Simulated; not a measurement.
# Mg16Si8O32 slab, Mg16Si8CO33 slab: relaxing the atoms and single point, part 2 of 3

Aim: for Mg16Si8O32 slab, Mg16Si8CO33 slab, 5 runs in a chain (relaxing the atoms and single point).

DFT PBE+D3(BJ), scalar-relativistic, plane waves, PAW, and further levels as typed in the inputs.

### 3 Relaxing the atoms: Mg16Si8CO33 slab

It takes the final geometry of step 2: C, O added; 1 atom is moved.

Input file input.yaml:

```yaml
crystal:
  lattice:
    - [9.512, 0.0, 0.0]
    - [0.0, 11.96, 0.0]
    - [0.0, 0.0, 21.5441564]
  atoms:
    - { symbol: Mg, position: [-0.0016131678, 0.0023753215, 0.4988948473] }
    - { symbol: Mg, position: [-0.0016131678, 0.2476246785, 0.4988948473] }
    - { symbol: Mg, position: [0.2215624074, 0.375, 0.5816240097] }
    - { symbol: Mg, position: [0.25425, 0.125, 0.3945385395] }
    - { symbol: Si, position: [0.209812246, 0.125, 0.543435645] }
    - { symbol: Si, position: [0.2897470354, 0.375, 0.4541280605] }
    - { symbol: O, position: [0.3772122004, 0.125, 0.5361428419] }
    - { symbol: O, position: [0.1229103615, 0.375, 0.4638440999] }
    - { symbol: O, position: [0.3723860093, 0.375, 0.5240485736] }
    - { symbol: O, position: [0.1322576722, 0.125, 0.4701601008] }
    - { symbol: O, position: [0.1382911916, 0.0153223637, 0.5756710061] }
    - { symbol: O, position: [0.36125, 0.26655, 0.4227279236] }
    - { symbol: O, position: [0.36125, 0.48345, 0.4227279236] }
    - { symbol: O, position: [0.1382911916, 0.2346776363, 0.5756710061] }
    - { symbol: Mg, position: [-0.0016131678, 0.5023753215, 0.4988948473] }
    - { symbol: Mg, position: [-0.0016131678, 0.7476246785, 0.4988948473] }
    - { symbol: Mg, position: [0.2215624074, 0.875, 0.5816240097] }
    - { symbol: Mg, position: [0.25425, 0.625, 0.3945385395] }
    - { symbol: Si, position: [0.209812246, 0.625, 0.543435645] }
    - { symbol: Si, position: [0.2897470354, 0.875, 0.4541280605] }
    - { symbol: O, position: [0.3772122004, 0.625, 0.5361428419] }
    - { symbol: O, position: [0.1229103615, 0.875, 0.4638440999] }
    - { symbol: O, position: [0.3723860093, 0.875, 0.5240485736] }
    - { symbol: O, position: [0.1322576722, 0.625, 0.4701601008] }
    - { symbol: O, position: [0.1382911916, 0.5153223637, 0.5756710061] }
    - { symbol: O, position: [0.36125, 0.76655, 0.4227279236] }
    - { symbol: O, position: [0.36125, 0.98345, 0.4227279236] }
    - { symbol: O, position: [0.1382911916, 0.7346776363, 0.5756710061] }
    - { symbol: Mg, position: [0.4983868322, 0.0023753215, 0.4988948473] }
    - { symbol: Mg, position: [0.4983868322, 0.2476246785, 0.4988948473] }
    - { symbol: Mg, position: [0.7215624074, 0.375, 0.5816240097] }
    - { symbol: Mg, position: [0.75425, 0.125, 0.3945385395] }
    - { symbol: Si, position: [0.709812246, 0.125, 0.543435645] }
    - { symbol: Si, position: [0.7897470354, 0.375, 0.4541280605] }
    - { symbol: O, position: [0.8772122004, 0.125, 0.5361428419] }
    - { symbol: O, position: [0.6229103615, 0.375, 0.4638440999] }
    - { symbol: O, position: [0.8723860093, 0.375, 0.5240485736] }
    - { symbol: O, position: [0.6322576722, 0.125, 0.4701601008] }
    - { symbol: O, position: [0.6382911916, 0.0153223637, 0.5756710061] }
    - { symbol: O, position: [0.86125, 0.26655, 0.4227279236] }
    - { symbol: O, position: [0.86125, 0.48345, 0.4227279236] }
    - { symbol: O, position: [0.6382911916, 0.2346776363, 0.5756710061] }
    - { symbol: Mg, position: [0.4983868322, 0.5023753215, 0.4988948473] }
    - { symbol: Mg, position: [0.4983868322, 0.7476246785, 0.4988948473] }
    - { symbol: Mg, position: [0.7215624074, 0.875, 0.5816240097] }
    - { symbol: Mg, position: [0.75425, 0.625, 0.3945385395] }
    - { symbol: Si, position: [0.709812246, 0.625, 0.543435645] }
    - { symbol: Si, position: [0.7897470354, 0.875, 0.4541280605] }
    - { symbol: O, position: [0.8772122004, 0.625, 0.5361428419] }
    - { symbol: O, position: [0.6229103615, 0.875, 0.4638440999] }
    - { symbol: O, position: [0.8723860093, 0.875, 0.5240485736] }
    - { symbol: O, position: [0.6322576722, 0.625, 0.4701601008] }
    - { symbol: O, position: [0.6382911916, 0.5153223637, 0.5756710061] }
    - { symbol: O, position: [0.86125, 0.76655, 0.4227279236] }
    - { symbol: O, position: [0.86125, 0.98345, 0.4227279236] }
    - { symbol: O, position: [0.6382911916, 0.7346776363, 0.5756710061] }
    - { symbol: C, position: [0.2499552145, 0.3800167224, 0.6959732431] }
    - { symbol: O, position: [0.24575, 0.375, 0.7488878237] }
scf:
  occupations: { method: gaussian, width: 0.02 }
output:
  forces: true
hamiltonian:
  xc: pbe
  dispersion: d3bj
kpoints:
  mp_grid: { grid: [2, 2, 1] }
efield:
  axis: 3
  dipole_correction: true
relax:
  f_tol: 0.01
  max_steps: 90
  constraints: [{ sites: [3, 11, 12, 17, 25, 26, 31, 39, 40, 45, 53, 54] }]
```

Launch:

```console
dft run input.yaml --threads 8 --pin off --max-ram 12288MiB --backend cpu --events-out ev --progress --plain --runs-dir out
```

Output:

```text
Warning: RAYON_NUM_THREADS=8 ignored (pool sized by the plan → 8); use --threads N
[... 5 set-up lines as earlier in the session ...]
Pseudopotential: C, paw, valence charge 4, recommended cutoff 420 eV (normal), C.paw
[... 5 set-up lines as earlier in the session ...]
Crystal: 58 atoms, lattice volume = 2450.939 Å³
Basis set: ecut = 420 eV, 47793 PW (Γ), exchange–correlation on 128×160×300 points (8 copies of the dense FFT grid, shifted against one another)
Bands: 255, of which v1, the nominal top of the filled ones, is band 197 counted from 1 (196 counted from 0)
Symmetry: 1 space group operations
Space group: P1 (ITA 1), of the structure as read, at distance tolerance 1.3e-4 Å
k-points: 4
[... 3 set-up lines as earlier in the session ...]
Non-local potential: C, projectors of the file, l = 0: 2, l = 1: 2, l = 2: 1
[... 4 set-up lines as earlier in the session ...]
PAW one-centre angular grid: C, 110 points (default); XC on 64 Gauss nodes
[... 3 set-up lines as earlier in the session ...]
SCF iter   1: F=—  HF=-54910.434222 eV  |F-HF|=—  |Δ(HF+E_count)|=         —  Δρ=1.75e-3  dr2=1.87e-1  ethr=1.77e-3  p=-1.393 e·Å  D=-1.03e-1 V/Å  ΔV_dip=2.22 eV  dr2_dipole=2.31e-3  V_vac-E_F(+/−)=5.06/2.85 eV  ⟨swp⟩=7.0  Hψ=4354  notcnv=0  defer=139
efield: sawtooth ramp at fractional position 0.0217 (placed from the atoms, in the widest stretch of the axis that holds none; the zero of the levels goes with the place), width 0.1000; the density the first Hamiltonian is built on has a dipole p = -1.393 e·Å; the dipole correction subtracts the counter field D = -1.03e-1 V/Å, which shifts the + side's vacuum level by +2.22 eV against the − side's; the planar-averaged density in the ramp window peaks in size at 1.5e-5 e/Å³
preconditioner: auto → Resta (q_TF=auto, 2.012 Å⁻¹)  ε∞=2.0  [insulator: Δε(μ)=1.812 eV  Ē_g=12.447 eV  σ=0.020 eV  W_gap=1.00  n_scr=320 (ndim 8)  ℏωp=12.2 eV  f_vac=0.704  D(μ)=0.00/eV (n_scr^D=0)  ε∞_Penn≈2.0  vacuum switching on, ρ_ref=1.1e-2 e/Å³]
SCF iter   2: F=—  HF=-54910.410745 eV  |F-HF|=—  |Δ(HF+E_count)|=   2.35e-2  Δρ=1.15e-3  dr2=4.25e-2  ethr=4.75e-5  p=-1.270 e·Å  D=-9.38e-2 V/Å  ΔV_dip=2.02 eV  dr2_dipole=4.10e-5  V_vac-E_F(+/−)=4.74/2.72 eV  ⟨swp⟩=3.0  Hψ=1756  notcnv=0  defer=208
SCF iter   3: F=—  HF=-54910.410980 eV  |F-HF|=—  |Δ(HF+E_count)|=   2.34e-4  Δρ=7.89e-4  dr2=1.65e-2  ethr=1.08e-5  p=-1.237 e·Å  D=-9.13e-2 V/Å  ΔV_dip=1.97 eV  dr2_dipole=1.79e-5  V_vac-E_F(+/−)=4.61/2.64 eV  ⟨swp⟩=3.0  Hψ=1834  notcnv=0  defer=208
SCF iter   4: F=—  HF=-54910.409756 eV  |F-HF|=—  |Δ(HF+E_count)|=   1.22e-3  Δρ=3.21e-4  dr2=2.37e-3  ethr=4.20e-6  p=-1.214 e·Å  D=-8.96e-2 V/Å  ΔV_dip=1.93 eV  dr2_dipole=3.52e-5  V_vac-E_F(+/−)=4.53/2.60 eV  ⟨swp⟩=2.8  Hψ=1371  notcnv=0  defer=208
SCF iter   5: F=—  HF=-54910.411079 eV  |F-HF|=—  |Δ(HF+E_count)|=   1.32e-3  Δρ=1.27e-4  dr2=3.12e-4  ethr=6.02e-7  p=-1.223 e·Å  D=-9.03e-2 V/Å  ΔV_dip=1.94 eV  dr2_dipole=9.97e-8  V_vac-E_F(+/−)=4.53/2.59 eV  ⟨swp⟩=2.2  Hψ=1732  notcnv=0  defer=208
SCF iter   6: F=—  HF=-54910.411098 eV  |F-HF|=—  |Δ(HF+E_count)|=   1.87e-5  Δρ=3.31e-5  dr2=2.15e-5  ethr=7.93e-8  p=-1.225 e·Å  D=-9.04e-2 V/Å  ΔV_dip=1.95 eV  dr2_dipole=3.29e-7  V_vac-E_F(+/−)=4.53/2.58 eV  ⟨swp⟩=2.0  Hψ=1344  notcnv=0  defer=208
SCF iter   7: F=—  HF=-54910.411108 eV  |F-HF|=—  |Δ(HF+E_count)|=   9.69e-6  Δρ=1.45e-5  dr2=4.11e-6  ethr=5.45e-9  p=-1.226 e·Å  D=-9.05e-2 V/Å  ΔV_dip=1.95 eV  dr2_dipole=3.97e-8  V_vac-E_F(+/−)=4.53/2.58 eV  ⟨swp⟩=2.0  Hψ=1344  notcnv=0  defer=208
SCF iter   8: F=-54910.411109 eV  HF=-54910.411109 eV  |F-HF|=2.27e-7  |Δ(HF+E_count)|=   1.13e-6  Δρ=4.76e-6  dr2=4.44e-7  ethr=6.35e-10  p=-1.227 e·Å  D=-9.06e-2 V/Å  ΔV_dip=1.95 eV  dr2_dipole=1.57e-10  V_vac-E_F(+/−)=4.53/2.58 eV  ⟨swp⟩=4.0  Hψ=3252  notcnv=0
SCF 1 converged in 8 iterations: F = -54910.411109 eV  dr2 = 4.44e-7
relax step   1: F+E_penalty+E_count = -54910.41110920 eV  Δ(F+E_penalty+E_count) = +0.000e0 eV  max|allowed force component| = 1.284e0 eV/Å  Δτ_max = 0.0000 Å  (8 SCF iters, dr2 threshold 2.50e-6 eV, accepted)
[... from here on, the SCF cycles and remarks between the steps are left out, and one step in 2 is shown ...]
relax step   2: F+E_penalty+E_count = -54910.39614367 eV  Δ(F+E_penalty+E_count) = +1.497e-2 eV  max|allowed force component| = 2.586e0 eV/Å  Δτ_max = 0.1714 Å  (5 SCF iters, dr2 threshold 1.00e-4 eV, rejected (line search))
relax step   4: F+E_penalty+E_count = -54910.45235456 eV  Δ(F+E_penalty+E_count) = -1.533e-2 eV  max|allowed force component| = 5.270e-1 eV/Å  Δτ_max = 0.0953 Å  (6 SCF iters, dr2 threshold 2.13e-5 eV, accepted)
relax step   6: F+E_penalty+E_count = -54910.46812315 eV  Δ(F+E_penalty+E_count) = -3.767e-3 eV  max|allowed force component| = 1.182e-1 eV/Å  Δτ_max = 0.2000 Å  (7 SCF iters, dr2 threshold 3.11e-6 eV, accepted)
relax step   8: F+E_penalty+E_count = -54910.48414995 eV  Δ(F+E_penalty+E_count) = -9.975e-3 eV  max|allowed force component| = 9.578e-2 eV/Å  Δτ_max = 0.2000 Å  (5 SCF iters, dr2 threshold 7.49e-5 eV, accepted)
relax step  10: F+E_penalty+E_count = -54910.49785760 eV  Δ(F+E_penalty+E_count) = -6.611e-3 eV  max|allowed force component| = 4.766e-1 eV/Å  Δτ_max = 0.1974 Å  (7 SCF iters, dr2 threshold 4.39e-6 eV, accepted)
relax step  12: F+E_penalty+E_count = -54910.51153969 eV  Δ(F+E_penalty+E_count) = -7.115e-3 eV  max|allowed force component| = 7.031e-1 eV/Å  Δτ_max = 0.1900 Å  (5 SCF iters, dr2 threshold 1.00e-4 eV, accepted)
relax step  14: F+E_penalty+E_count = -54910.52677996 eV  Δ(F+E_penalty+E_count) = -7.136e-3 eV  max|allowed force component| = 6.513e-1 eV/Å  Δτ_max = 0.1950 Å  (5 SCF iters, dr2 threshold 1.00e-4 eV, accepted)
relax step  16: F+E_penalty+E_count = -54910.53814384 eV  Δ(F+E_penalty+E_count) = -5.257e-3 eV  max|allowed force component| = 4.146e-1 eV/Å  Δτ_max = 0.1554 Å  (5 SCF iters, dr2 threshold 1.00e-4 eV, accepted)
relax step  18: F+E_penalty+E_count = -54910.54054101 eV  Δ(F+E_penalty+E_count) = -2.397e-3 eV  max|allowed force component| = 1.828e-2 eV/Å  Δτ_max = 0.0457 Å  (9 SCF iters, accepted)
relax step  20: F+E_penalty+E_count = -54910.54174321 eV  Δ(F+E_penalty+E_count) = -2.247e-4 eV  max|allowed force component| = 3.685e-2 eV/Å  Δτ_max = 0.0471 Å  (7 SCF iters, accepted)
relax step  22: F+E_penalty+E_count = -54910.54186027 eV  Δ(F+E_penalty+E_count) = -5.754e-5 eV  max|allowed force component| = 8.858e-3 eV/Å  Δτ_max = 0.0273 Å  (6 SCF iters, accepted)
relax step  24: F+E_penalty+E_count = -54910.54193754 eV  Δ(F+E_penalty+E_count) = -1.927e-5 eV  max|allowed force component| = 1.230e-2 eV/Å  Δτ_max = 0.0246 Å  (7 SCF iters, accepted)
relax step  26: F+E_penalty+E_count = -54910.54195610 eV  Δ(F+E_penalty+E_count) = -1.918e-6 eV  max|allowed force component| = 1.158e-2 eV/Å  Δτ_max = 0.0010 Å  (4 SCF iters, accepted)
relax step  28: F+E_penalty+E_count = -54910.54195058 eV  Δ(F+E_penalty+E_count) = -3.058e-8 eV  max|allowed force component| = 8.629e-3 eV/Å  Δτ_max = 0.0000 Å  (3 SCF iters, accepted)
relax step  29: F+E_penalty+E_count = -54910.54196271 eV  Δ(F+E_penalty+E_count) = -1.212e-5 eV  max|allowed force component| = 1.114e-3 eV/Å  Δτ_max = 0.0102 Å  (5 SCF iters, accepted)
NSCF: frozen V_eff on 4 k-points
[... 1 line left out ...]
SCF converged after 5 iterations
Free energy (F): -54910.541963 eV
Harris-Foulkes:  -54910.541963 eV  (|F-HF|=4.00e-8)
Internal energy: -54910.541963 eV  (E = F + TS)
E sigma→0 (E₀):  -54910.541963 eV
Fermi energy:    -1.180011 eV
Dipole field:    D = -0.091754 V/Å  (p = -1.242782 e·Å, saw-weighted, corrected)
Work function:   Φ+ = 4.5582 eV   Φ− = 2.5814 eV
Levels:          The Fermi level and band energies are counted from a zero that moves with the ramp; work functions are not
--- Per-component energies (eV) ---
  E_band       = -8625.544693
  E_kinetic    = 7553.518314
  E_local      = -298765.781925  (includes V_loc(G=0)·N_el)
  E_nonlocal   = 3331.628541
  E_hartree    = 142581.345724
  E_xc         = -3431.762249
  E_vxc        = -4195.686432  (∫ρ·V_xc dr)
  E_paw        = -14107.057017  (= ΣΔE_a)
  E_vpaw       = -1657.519275  (= ΣTr[D̂ρ^β])
  E_aug_tail   = 0.083176  (compensation charges beyond the density's cutoff)
  E_efield     = 0.057015  (sawtooth field / dipole correction)
  E_vefield    = -54.490497  (∫n·V_field dr)
  E_ewald      = 107935.416395
  E_disp       = -7.989936  (pairwise vdW)
  E_smearing   = -0.000000  (= −TS)
  E_closure    = 0.000000  (closes the sum)
  Σ components = -54910.541963   (vs F -54910.541963, Δ=0.00e0)
--- Forces (eV/Å), atoms counted from 1 ---
  atom   1  Mg     0.00011829    -0.00002701    -0.00031123
  atom   2  Mg     0.00026329    -0.00015282     0.00028488
  atom   3  Mg     0.00062807    -0.00011789     0.00006858
  atom   4  Mg     1.13769311     0.05169830     3.30471754
  atom   5  Si    -0.00001178     0.00045057     0.00030917
  atom   6  Si    -0.00020101    -0.00004946    -0.00011762
  atom   7  O      0.00002202    -0.00026154     0.00001947
  atom   8  O     -0.00010697     0.00005188     0.00002845
  atom   9  O     -0.00009311     0.00007527     0.00040675
  atom  10  O      0.00005330    -0.00006621    -0.00013675
  atom  11  O      0.00009290    -0.00016466     0.00008598
  atom  12  O     -0.53763421    -2.18594888    -1.68056078
  atom  13  O     -0.53773049     2.18599687    -1.68055622
  atom  14  O     -0.00028223    -0.00034080    -0.00054318
  atom  15  Mg     0.00017159     0.00010185     0.00004080
  atom  16  Mg     0.00007868     0.00007062    -0.00030508
  atom  17  Mg     0.00034178    -0.00003472    -0.00002070
  atom  18  Mg     1.13772505    -0.05163344     3.30436282
  atom  19  Si     0.00004333     0.00010558    -0.00016589
  atom  20  Si    -0.00011202    -0.00006011    -0.00007144
  atom  21  O     -0.00002258     0.00016240     0.00003408
  atom  22  O     -0.00017317     0.00002294     0.00005276
  atom  23  O     -0.00015599     0.00003521     0.00008989
  atom  24  O      0.00010241    -0.00000624     0.00019169
  atom  25  O      0.00007350    -0.00023966    -0.00007563
  atom  26  O     -0.56432734    -2.12960551    -1.62626429
  atom  27  O     -0.56428019     2.12961796    -1.62646393
  atom  28  O      0.00004777     0.00013289     0.00004514
  atom  29  Mg     0.00012880     0.00000199     0.00000261
  atom  30  Mg    -0.00000201    -0.00001454     0.00019776
  atom  31  Mg    -0.00092738     0.00027029    -0.00027168
  atom  32  Mg     1.14247440     0.03473429     3.34630911
  atom  33  Si     0.00044557     0.00014713     0.00083090
  atom  34  Si     0.00081745     0.00000234     0.00005925
  atom  35  O     -0.00033028     0.00001327     0.00000241
  atom  36  O      0.00003027    -0.00004602     0.00032173
  atom  37  O      0.00009167    -0.00004219    -0.00028196
  atom  38  O     -0.00036111    -0.00003447    -0.00042771
  atom  39  O     -0.00024326     0.00016118    -0.00025517
  atom  40  O     -0.61563801    -2.23296234    -1.72215188
  atom  41  O     -0.61575738     2.23302577    -1.72225409
  atom  42  O     -0.00003632    -0.00031056     0.00000452
  atom  43  Mg     0.00009091     0.00007565     0.00027806
  atom  44  Mg     0.00014511    -0.00011597     0.00010361
  atom  45  Mg     0.00038712    -0.00014005     0.00018872
  atom  46  Mg     1.14245497    -0.03468998     3.34633472
  atom  47  Si     0.00039316    -0.00045550     0.00109107
  atom  48  Si    -0.00010071     0.00001929    -0.00049690
  atom  49  O     -0.00026045    -0.00004480    -0.00000031
  atom  50  O     -0.00005375     0.00003285    -0.00017499
  atom  51  O      0.00018407     0.00000442     0.00023984
  atom  52  O     -0.00039562     0.00006953    -0.00062584
  atom  53  O      0.00031513     0.00034088    -0.00037353
  atom  54  O     -0.56281887    -2.14337133    -1.62173062
  atom  55  O     -0.56276746     2.14341307    -1.62172074
  atom  56  O     -0.00026331     0.00009739    -0.00027499
  atom  57  C      0.00070285     0.00051305     0.00107248
  atom  58  O     -0.00092813    -0.00034614    -0.00111352
  max |Σ_I F_I| component: 1.62e-4 eV/Å
--- Band table (eV) ---
[... 4 lines left out ...]
--- Relaxed structure (29 steps of the walk, 27 accepted, 0 SCFs on fresh bases) ---
  F+E_penalty+E_count = -54910.54196271 eV   max|allowed force component| = 1.114e-3 eV/Å
  atoms:
    - { symbol: Mg, position: [-0.0021094856491619125, 0.00335481648222589, 0.49930737729400554] }
    - { symbol: Mg, position: [0.00023484925778197887, 0.24885511481775022, 0.4985980594327605] }
    - { symbol: Mg, position: [0.2296988781840631, 0.37500654262806954, 0.5865941356545884] }
    - { symbol: Mg, position: [0.25425, 0.125, 0.3945385395] }
    - { symbol: Si, position: [0.20989159417846617, 0.12612098223044926, 0.5435163922830707] }
    - { symbol: Si, position: [0.28822776884697693, 0.3749996065004878, 0.45379045139527907] }
    - { symbol: O, position: [0.37745995404975896, 0.12531216326009575, 0.5364896249560552] }
    - { symbol: O, position: [0.12095648910978678, 0.37500090277756615, 0.46024856838580175] }
    - { symbol: O, position: [0.3706605527576733, 0.37499962862266184, 0.5234974272541957] }
    - { symbol: O, position: [0.13249207673181565, 0.12478864232601251, 0.47018268867300567] }
    - { symbol: O, position: [0.1380722225506492, 0.016933976555560434, 0.5762630367118978] }
    - { symbol: O, position: [0.36125, 0.26655, 0.42272792360000006] }
    - { symbol: O, position: [0.36125, 0.48345000000000005, 0.42272792360000006] }
    - { symbol: O, position: [0.1395623413400685, 0.23710101007385895, 0.5746721037522984] }
    - { symbol: Mg, position: [0.00023094078060611838, 0.5011484897028933, 0.49859626137065394] }
    - { symbol: Mg, position: [-0.002110413206090676, 0.7466486245364505, 0.4993064933845812] }
    - { symbol: Mg, position: [0.21809485773287632, 0.8750029262185884, 0.579955002819221] }
    - { symbol: Mg, position: [0.25425, 0.625, 0.3945385395] }
    - { symbol: Si, position: [0.20988538776964627, 0.6238818024452492, 0.5435145566579779] }
    - { symbol: Si, position: [0.2903728559094191, 0.8750004674882208, 0.45436786257426665] }
    - { symbol: O, position: [0.3774565341499971, 0.6246827693923772, 0.5364936162267636] }
    - { symbol: O, position: [0.12379805610532191, 0.8750012194485012, 0.465576337170491] }
    - { symbol: O, position: [0.3729408229963048, 0.8749993824016377, 0.5242886627218794] }
    - { symbol: O, position: [0.1324906208293938, 0.6252170886932823, 0.4701798494641518] }
    - { symbol: O, position: [0.13954095189404353, 0.5129058116429094, 0.5746660027417827] }
    - { symbol: O, position: [0.36125, 0.76655, 0.42272792360000006] }
    - { symbol: O, position: [0.36125, 0.9834500000000002, 0.42272792360000006] }
    - { symbol: O, position: [0.13807367656629232, 0.7330703229421778, 0.5762626353336328] }
    - { symbol: Mg, position: [0.49828571808642486, 0.002802876527143496, 0.4992966400200956] }
    - { symbol: Mg, position: [0.4975165058987613, 0.24803021444799356, 0.4985688143851396] }
    - { symbol: Mg, position: [0.723184911032013, 0.37499865052063097, 0.5806912262863074] }
    - { symbol: Mg, position: [0.75425, 0.125, 0.3945385395] }
    - { symbol: Si, position: [0.7096576601669673, 0.12581947476889277, 0.5437439333941045] }
    - { symbol: Si, position: [0.7901661999758794, 0.3749997291907153, 0.4540444437467212] }
    - { symbol: O, position: [0.8770520193769277, 0.12632233335104268, 0.5363030839636755] }
    - { symbol: O, position: [0.6235209444726124, 0.37500055487437106, 0.4645918954713311] }
    - { symbol: O, position: [0.8735555249602515, 0.37500129416791994, 0.5237307075233768] }
    - { symbol: O, position: [0.6322238305988706, 0.12539142313888849, 0.4704654711038598] }
    - { symbol: O, position: [0.6385518497485237, 0.01609169475925559, 0.5761210847747963] }
    - { symbol: O, position: [0.86125, 0.26655, 0.42272792360000006] }
    - { symbol: O, position: [0.86125, 0.48345000000000005, 0.42272792360000006] }
    - { symbol: O, position: [0.6375177556428091, 0.23526906156669714, 0.5763421373155111] }
    - { symbol: Mg, position: [0.4975156585306613, 0.5019679071324769, 0.4985647801399874] }
    - { symbol: Mg, position: [0.4982827678574511, 0.7471972242224869, 0.49929660807513154] }
    - { symbol: Mg, position: [0.72009563671226, 0.8749996181282407, 0.5808978417970404] }
    - { symbol: Mg, position: [0.75425, 0.625, 0.3945385395] }
    - { symbol: Si, position: [0.709654039028352, 0.6241811392649547, 0.5437434634753135] }
    - { symbol: Si, position: [0.7902477710102274, 0.8750001702670603, 0.4543267897943901] }
    - { symbol: O, position: [0.8770476571905604, 0.6236811454472987, 0.5363018362847881] }
    - { symbol: O, position: [0.6235401439274413, 0.8749986326645863, 0.46483583581048804] }
    - { symbol: O, position: [0.8728983475305743, 0.8750005957729478, 0.5242465137704303] }
    - { symbol: O, position: [0.6322202966881807, 0.6246083314304394, 0.47046584154544946] }
    - { symbol: O, position: [0.6375137506403433, 0.5147313384373211, 0.5763436267450213] }
    - { symbol: O, position: [0.86125, 0.76655, 0.42272792360000006] }
    - { symbol: O, position: [0.86125, 0.9834500000000002, 0.42272792360000006] }
    - { symbol: O, position: [0.6385476300139433, 0.7339068615602368, 0.5761224842658657] }
    - { symbol: C, position: [0.39516651153692345, 0.3755373296847439, 0.668404979760893] }
    - { symbol: O, position: [0.4848421266048194, 0.3759049424066447, 0.7027576749757646] }
```

It took 17 min on 8 threads of Arm Neoverse N1, shared host; peak memory 9.8 GiB.

The steps of the relaxation:

| step | energy from step 1 (eV/cell) | largest force component (eV/Å) |
| --- | --- | --- |
| 1 | 0.0000 | 1.2841 |
| 2 | 0.0150 | 2.5858 |
| 3 | -0.0259 | 0.5833 |
| 4 | -0.0412 | 0.5270 |
| 5 | -0.0532 | 0.1714 |
| 6 | -0.0570 | 0.1182 |
| 7 | -0.0631 | 0.3969 |
| 8 | -0.0730 | 0.0958 |
| 9 | -0.0801 | 0.2649 |
| 10 | -0.0867 | 0.4766 |
| 11 | -0.0933 | 0.6508 |
| 12 | -0.1004 | 0.7031 |
| 13 | -0.1085 | 0.6386 |
| 14 | -0.1157 | 0.6513 |
| 15 | -0.1218 | 0.6324 |
| 16 | -0.1270 | 0.4146 |
| 17 | -0.0495 | 0.6916 |
| 18 | -0.1294 | 0.0183 |
| 19 | -0.1304 | 0.0147 |
| 20 | -0.1306 | 0.0368 |
| 21 | -0.1307 | 0.0110 |
| 22 | -0.1308 | 0.0089 |
| 23 | -0.1308 | 0.0056 |
| 24 | -0.1308 | 0.0123 |
| 25 | -0.1308 | 0.0109 |
| 26 | -0.1308 | 0.0116 |
| 27 | -0.1308 | 0.0087 |
| 28 | -0.1308 | 0.0086 |
| 29 | -0.1309 | 0.0011 |

Step 1 is the start. Steps 2, 17 were tried and not accepted.

(Part 2 of 3 ends here.)
